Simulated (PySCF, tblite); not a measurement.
# C5H14GeO: geometry, infrared bands and NMR shifts

What infrared bands and NMR shifts should C5H14GeO (`[CH3][GeH2][C@@H](C)[C@@H](C)O`) show?

Computed with tblite 0.8.0 and PySCF 2.14.0, with density-fitted response routines of our own, on a single molecule in the gas phase. Atoms are numbered from 0 throughout.

## Step 1: The starting structure

21 atoms, charge 0, multiplicity 1; geometry from: force field or distance geometry start.

Bonds of the start (Å): C0–Ge1 1.94, Ge1–C2 1.98, C2–C3 1.53, C2–C4 1.54, C4–C5 1.52, C4–O6 1.42, C0–H7 1.11, C0–H8 1.11, C0–H9 1.12, Ge1–H10 1.55, Ge1–H11 1.54, C2–H12 1.12, C3–H13 1.12, C3–H14 1.10, C3–H15 1.12, C4–H16 1.12, C5–H17 1.11, C5–H18 1.11, C5–H19 1.11, O6–H20 1.00.

## Step 2: Optimising the geometry with GFN2-xTB

What the job is given:

```
{"job": {"kind": "relax", "xc": "GFN2-xTB", "basis": "xTB"}, "charge": 0, "multiplicity": 1}
C     -2.661100     1.076200     0.037500
Ge    -1.608100    -0.253100    -0.897600
C      0.022500    -0.667500     0.144900
C      0.742400    -1.834800    -0.522400
C      0.892200     0.598600     0.278700
C      2.060500     0.392400     1.235700
O      1.377100     0.991000    -0.993700
H     -3.616600     1.237400    -0.503500
H     -2.106500     2.033300     0.081900
H     -2.889500     0.728200     1.073200
H     -2.445900    -1.552700    -1.045100
H     -1.214000     0.267200    -2.289200
H     -0.327000    -0.976400     1.164200
H      1.601100    -2.173500     0.109900
H      1.111700    -1.557800    -1.521300
H      0.048800    -2.704200    -0.603100
H      0.258000     1.416000     0.696400
H      2.570000     1.358700     1.424600
H      2.812400    -0.304700     0.817900
H      1.707400    -0.000300     2.217100
H      1.655900     1.942900    -0.906800
```

Started as:

```sh
$ OMP_NUM_THREADS=1 python probes_run.py task.json out
```

This one command runs all jobs of the session in turn.

Output:

```text
step      E/eV     max force
  0    -647.89776    1.381
  1    -648.02092    0.620
  2    -648.05968    0.479
  3    -648.07818    0.324
  4    -648.09350    0.237
  5    -648.10360    0.229
  6    -648.11402    0.353
  7    -648.12372    0.349
  8    -648.13173    0.197
  9    -648.13734    0.183
 10    -648.14131    0.148
 11    -648.14421    0.135
 12    -648.14673    0.112
 13    -648.14930    0.111
 14    -648.15209    0.121
 15    -648.15503    0.131
 16    -648.15788    0.149
 17    -648.16057    0.121
 18    -648.16320    0.135
 19    -648.16587    0.138
 20    -648.16851    0.153
 21    -648.17108    0.136
 22    -648.17352    0.120
 23    -648.17555    0.124
 24    -648.17635    0.253
 25    -648.17768    0.129
 26    -648.17838    0.106
 27    -648.17987    0.068
 28    -648.18070    0.079
 29    -648.18193    0.076
 30    -648.18285    0.086
 31    -648.18409    0.088
 32    -648.18560    0.101
 33    -648.18730    0.115
 34    -648.18872    0.084
 35    -648.18990    0.073
 36    -648.19117    0.087
 37    -648.19296    0.147
 38    -648.19539    0.169
 39    -648.19829    0.134
 40    -648.20129    0.151
 41    -648.20443    0.157
 42    -648.20769    0.175
 43    -648.21069    0.157
 44    -648.21314    0.119
 45    -648.21485    0.146
 46    -648.21693    0.106
 47    -648.21861    0.096
 48    -648.21996    0.072
 49    -648.22109    0.099
 50    -648.22248    0.086
 51    -648.22365    0.069
 52    -648.22469    0.069
 53    -648.22563    0.069
 54    -648.22655    0.074
 55    -648.22738    0.072
 56    -648.22809    0.064
 57    -648.22872    0.064
 58    -648.22945    0.088
 59    -648.23029    0.077
 60    -648.23099    0.075
 61    -648.23146    0.059
 62    -648.23188    0.052
 63    -648.23236    0.061
 64    -648.23289    0.048
 65    -648.23328    0.047
 66    -648.23356    0.042
 67    -648.23388    0.041
 68    -648.23431    0.054
 69    -648.23476    0.049
 70    -648.23510    0.041
 71    -648.23535    0.038
 72    -648.23564    0.041
 73    -648.23601    0.046
 74    -648.23647    0.052
 75    -648.23694    0.054
 76    -648.23738    0.041
 77    -648.23778    0.044
 78    -648.23817    0.048
 79    -648.23852    0.041
 80    -648.23881    0.052
 81    -648.23905    0.045
 82    -648.23925    0.026
 83    -648.23945    0.025
 84    -648.23962    0.033
 85    -648.23975    0.039
 86    -648.23983    0.028
 87    -648.23990    0.016
 88    -648.23996    0.018
 89    -648.24003    0.031
 90    -648.24011    0.036
 91    -648.24019    0.026
 92    -648.24026    0.016
 93    -648.24031    0.017
 94    -648.24036    0.019
 95    -648.24042    0.025
 96    -648.24048    0.024
 97    -648.24055    0.016
 98    -648.24060    0.016
 99    -648.24064    0.016
100    -648.24067    0.014
101    -648.24072    0.015
102    -648.24077    0.017
103    -648.24084    0.020
104    -648.24091    0.021
105    -648.24100    0.018
106    -648.24109    0.020
107    -648.24118    0.022
108    -648.24126    0.022
109    -648.24132    0.016
110    -648.24137    0.015
111    -648.24141    0.013
112    -648.24145    0.013
113    -648.24150    0.013
114    -648.24154    0.011
115    -648.24158    0.011
116    -648.24160    0.015
117    -648.24163    0.017
118    -648.24165    0.014
119    -648.24168    0.009
```

Relaxation path: (not every step is listed)

```
step  energy from step 0 (eV)  largest force (eV/Å)
   0                   0.0000                1.3811
   1                  -0.1232                0.6200
   2                  -0.1619                0.4790
   3                  -0.1804                0.3240
   4                  -0.1957                0.2368
   5                  -0.2058                0.2287
   6                  -0.2163                0.3530
   7                  -0.2260                0.3488
   8                  -0.2340                0.1970
  18                  -0.2654                0.1345
  28                  -0.2829                0.0794
  38                  -0.2976                0.1691
  48                  -0.3222                0.0724
  58                  -0.3317                0.0875
  68                  -0.3366                0.0537
  78                  -0.3404                0.0477
  88                  -0.3422                0.0177
  98                  -0.3428                0.0157
 108                  -0.3435                0.0223
 114                  -0.3438                0.0112
 115                  -0.3438                0.0110
 116                  -0.3438                0.0154
 117                  -0.3439                0.0167
 118                  -0.3439                0.0136
 119                  -0.3439                0.0091
```

Close pairs (by a distance rule), those that changed most:

```
   bond  before (Å)  after (Å)  change (Å)
Ge1–H11       1.537      1.498      -0.039
 C0–Ge1       1.937      1.973      +0.037
Ge1–H10       1.553      1.518      -0.035
 O6–H20       0.996      0.962      -0.033
 C3–H13       1.119      1.089      -0.030
  C0–H9       1.116      1.087      -0.029
 C5–H19       1.114      1.087      -0.028
 C2–H12       1.121      1.094      -0.027
```

The next job starts from the end point, and lists it.

## Step 3: Vibrational analysis with GFN2-xTB

What the job is given:

```
{"job": {"kind": "ir", "xc": "GFN2-xTB", "basis": "xTB"}, "charge": 0, "multiplicity": 1}
C     -2.596393     1.244297    -0.174683
Ge    -1.562459    -0.282669    -0.876518
C     -0.008048    -0.782182     0.279213
C      0.830873    -1.850035    -0.408106
C      0.745235     0.519618     0.534603
C      2.173446     0.354305     1.045688
O      0.714521     1.213895    -0.701071
H     -3.482841     1.412612    -0.779368
H     -2.001877     2.152267    -0.183717
H     -2.916776     1.052824     0.846513
H     -2.483709    -1.488187    -0.924097
H     -1.142632    -0.063331    -2.298174
H     -0.362243    -1.171731     1.237618
H      1.621690    -2.224660     0.240205
H      1.274708    -1.445508    -1.314645
H      0.193542    -2.687930    -0.688285
H      0.174023     1.099133     1.280751
H      2.594257     1.324171     1.311299
H      2.798950    -0.096311     0.279754
H      2.182727    -0.278589     1.928962
H      1.244084     2.014953    -0.636413
```

Output:

```text
mode    cm-1     km/mol
  1      72.4      0.45
  2      77.9      0.59
  3     114.9      0.60
  4     127.5      0.10
  5     186.8     10.09
  6     228.9      0.68
  7     243.6      1.03
  8     263.6      6.63
  9     287.7      6.77
 10     308.0      2.70
 11     344.5    112.87
 12     408.1     43.98
 13     448.0      5.30
 14     552.4      3.22
 15     575.9     27.72
 16     597.7     31.82
 17     656.4    183.66
 18     663.9     16.48
 19     800.8    211.02
 20     819.9     95.53
 21     843.6      6.33
 22     865.3    166.19
 23     942.5     10.68
 24    1001.0      5.57
 25    1017.4      2.46
 26    1039.0     44.31
 27    1075.9      6.94
 28    1129.8     23.73
 29    1148.7     96.05
 30    1193.2      1.33
 31    1232.2     36.50
 32    1313.9      3.83
 33    1324.9      3.45
 34    1333.6     13.71
 35    1353.9     32.54
 36    1400.7      7.54
 37    1406.5      2.13
 38    1464.4      0.28
 39    1469.2      0.18
 40    1488.7      3.51
 41    1491.3      2.30
 42    1502.9      2.99
 43    1513.7      0.60
 44    1893.2    439.85
 45    2023.5    421.46
 46    2815.1     86.74
 47    2927.7     64.36
 48    3000.8     61.81
 49    3004.1     28.15
 50    3009.3     58.48
 51    3011.0     22.10
 52    3024.2     26.06
 53    3031.0     27.19
 54    3033.8     24.69
 55    3045.3     26.01
 56    3048.8     26.12
 57    3549.9      2.58
```

The strongest bands and the atoms that carry them (share of the mass-weighted mode):

| cm⁻¹ | km/mol | atoms |
| --- | --- | --- |
| 344 | 112.9 | H20 84 % |
| 656 | 183.7 | H10 51 %, H11 24 % |
| 801 | 211.0 | H7 35 %, H9 23 %, C0 15 %, H11 11 % |
| 820 | 95.5 | H8 35 %, H9 20 %, C0 16 %, H10 12 % |
| 865 | 166.2 | H10 47 %, H11 46 % |
| 1149 | 96.0 | C2 24 %, H20 19 %, C4 15 % |
| 1893 | 439.9 | H10 94 % |
| 2024 | 421.5 | H11 94 % |

## Step 4: Shielding tensors: PBE0/pcSseg-1

The job, as its differences from that of step 3:

```diff
@@ -1,2 +1,2 @@
-{"job": {"kind": "ir", "xc": "GFN2-xTB", "basis": "xTB"}, "charge": 0, "multiplicity": 1}
+{"job": {"kind": "nmr", "xc": "PBE0", "basis": "pcSseg-1"}, "charge": 0, "multiplicity": 1}
 C     -2.596393     1.244297    -0.174683
```

Level: GIAO PBE0/pcSseg-1 NMR shielding, non-relativistic, gas phase.

Output:

```text
coarse grid: 73104 points
cycle   1  E = -2350.1998867557  dE = -1.557e-01  |g| = 1.090e+00  |ddm| = 3.957e+00
cycle   2  E = -2350.1068919202  dE =  9.299e-02  |g| = 1.263e+00  |ddm| = 1.573e+00
cycle   3  E = -2350.3377201580  dE = -2.308e-01  |g| = 1.554e-01  |ddm| = 1.059e+00
cycle   4  E = -2350.3414602525  dE = -3.740e-03  |g| = 6.117e-02  |ddm| = 1.467e-01
cycle   5  E = -2350.3420097087  dE = -5.495e-04  |g| = 8.063e-03  |ddm| = 4.889e-02
cycle   6  E = -2350.3420234152  dE = -1.371e-05  |g| = 2.172e-03  |ddm| = 1.018e-02
cycle   7  E = -2350.3420244335  dE = -1.018e-06  |g| = 7.663e-04  |ddm| = 2.421e-03
final grid: 155496 points
cycle   8  E = -2350.3420101042  dE = -1.121e-08  |g| = 9.754e-04  |ddm| = 3.169e-03
cycle   9  E = -2350.3420099144  dE =  1.898e-07  |g| = 1.317e-03  |ddm| = 2.123e-03
cycle  10  E = -2350.3420103363  dE = -4.219e-07  |g| = 6.943e-05  |ddm| = 1.214e-03
cycle  11  E = -2350.3420103374  dE = -1.144e-09  |g| = 1.482e-05  |ddm| = 7.608e-05
cycle  12  E = -2350.3420103375  dE = -5.184e-11  |g| = 3.436e-06  |ddm| = 1.461e-05
converged SCF energy = -2350.3420103375

GIAO shielding tensors (ppm)
atom      isotropic    diamagn.    paramagn.     s11        s22        s33       span
  0 C      193.301     250.477     -57.175    190.379    192.759    196.766      6.387
  1 Ge    1466.720    2755.258   -1288.538   1350.405   1444.150   1605.603    255.198
  2 C      153.631     250.676     -97.044    136.852    155.617    168.425     31.573
  3 C      175.186     247.484     -72.299    166.825    171.888    186.843     20.018
  4 C      116.657     245.235    -128.578     96.988    106.484    146.498     49.510
  5 C      163.472     247.918     -84.446    144.793    160.519    185.103     40.310
  6 O      261.092     392.051    -130.959    193.435    275.025    314.815    121.380
  7 H       31.466      28.093       3.373     25.966     27.719     40.711     14.744
  8 H       31.287      31.584      -0.297     25.194     30.370     38.296     13.102
  9 H       31.476      30.733       0.743     26.338     28.727     39.362     13.024
 10 H       27.985      30.401      -2.416     20.990     23.356     39.610     18.619
 11 H       27.713      30.434      -2.721     21.380     23.456     38.304     16.924
 12 H       30.382      33.980      -3.598     27.011     28.320     35.816      8.805
 13 H       30.447      30.500      -0.053     24.994     28.508     37.837     12.843
 14 H       30.414      31.106      -0.692     26.617     28.781     35.844      9.227
 15 H       30.634      30.143       0.491     24.726     29.767     37.407     12.681
 16 H       27.526      33.973      -6.447     23.997     27.495     31.085      7.089
 17 H       30.464      29.638       0.827     26.287     28.025     37.082     10.795
 18 H       30.296      30.622      -0.327     26.009     30.083     34.794      8.785
 19 H       30.606      30.233       0.373     25.881     28.438     37.500     11.619
 20 H       31.258      34.010      -2.752     22.088     27.444     44.243     22.154
```

It took 82 s on 1 thread of Arm Neoverse N1, shared host; peak memory 0.96 GiB.

Shifts follow as δ = σ(reference) − σ, with reference shieldings (ppm) from runs at the same level and on the same kind of geometry: 1H TMS 31.72, 13C TMS 186.9, 17O H2O 336.1, 73Ge GeMe4 1331. The references are single molecules in the gas phase, so shifts against H2O, NH3, PH3, H3PO4 or CFCl3 are not on the usual liquid scales and can be off by tens of ppm. Atoms listed in one row are averaged.

```
        atoms                               environment  σ (ppm)  δ (ppm)
           C4                        sp3 CH bonded to O    116.7     70.3
           C2                       sp3 CH bonded to Ge    153.6     33.3
           C5                             methyl carbon    163.5     23.5
           C3                             methyl carbon    175.2     11.7
           C0                methyl carbon bonded to Ge    193.3     -6.4
          H16         hydrogen on an sp3 CH bonded to O    27.53     4.19
          H11     hydrogen on a germanium bonded to 2 C    27.71     4.00
          H10     hydrogen on a germanium bonded to 2 C    27.99     3.73
          H12        hydrogen on an sp3 CH bonded to Ge    30.38     1.33
H17, H18, H19               hydrogen on a methyl carbon    30.46     1.26
H13, H14, H15               hydrogen on a methyl carbon    30.50     1.22
          H20             hydrogen on an alcohol oxygen    31.26     0.46
   H7, H8, H9  hydrogen on a methyl carbon bonded to Ge    31.41     0.31
          Ge1              germanium bonded to 2 C, 2 H     1467     -136
           O6                            alcohol oxygen    261.1     75.0
```

Charges from the same density, by scheme (e):

| atoms | Mulliken | IAO | Hirshfeld | ESP fit |
| --- | --- | --- | --- | --- |
| C0 | -0.55 | -0.67 | -0.21 | -0.59 |
| Ge1 | 0.45 | 0.64 | 0.32 | 0.44 |
| C2 | -0.56 | -0.33 | -0.10 | 0.05 |
| C3 | -0.21 | -0.42 | -0.12 | -0.46 |
| C4 | 0.02 | 0.10 | 0.04 | 0.40 |
| C5 | -0.22 | -0.44 | -0.13 | -0.60 |
| O6 | -0.44 | -0.55 | -0.19 | -0.63 |

Mayer bond orders: C0–Ge1 1.00, Ge1–C2 0.88, C2–C3 1.01, C2–C4 0.96, C4–C5 1.05, C4–O6 0.93.

## Step 5: Outcome

| quantity | value |
| --- | --- |
| strongest single infrared mode (GFN2-xTB) | 1893 cm⁻¹, 440 km/mol |
| zero-point energy (GFN2-xTB) | 109.7 kcal/mol |
| 13C shifts against TMS (PBE0/pcSseg-1) | 70.3, 33.3, 23.5, 11.7, -6.4 ppm |
| 1H shifts against TMS (PBE0/pcSseg-1, means over atoms taken as alike) | 4.19, 4.00, 3.73, 1.33, 1.26, 1.22, 0.46, 0.31 ppm |
| 73Ge shifts against GeMe4 (PBE0/pcSseg-1) | -136 ppm |
| 17O shifts against H2O (PBE0/pcSseg-1) | 75.0 ppm |

Over 119 steps the energy fell by 0.344 eV; of the close pairs, Ge1–H11 changed most, 1.537 to 1.498 Å. No mode is imaginary among the 57: a minimum at this level. The strongest single mode, at 1893 cm⁻¹, moves mainly H10. Unscaled tight-binding wavenumbers are off by several per cent, some by more. Its intensities can rank the bands wrongly. The most deshielded carbon is C4 (sp3 CH bonded to O), at 70.3 ppm: deshielded by the electronegative neighbour. The most deshielded hydrogen is H16 (hydrogen on an sp3 CH bonded to O), at 4.19 ppm: its carbon carries O, which withdraws density. At PBE0/pcSseg-1: Shielding is most anisotropic at Ge1 (span 255 ppm, paramagnetic term -1289 ppm). Spin-orbit coupling is left out, which matters for shieldings and couplings at and beside the heavy atoms.
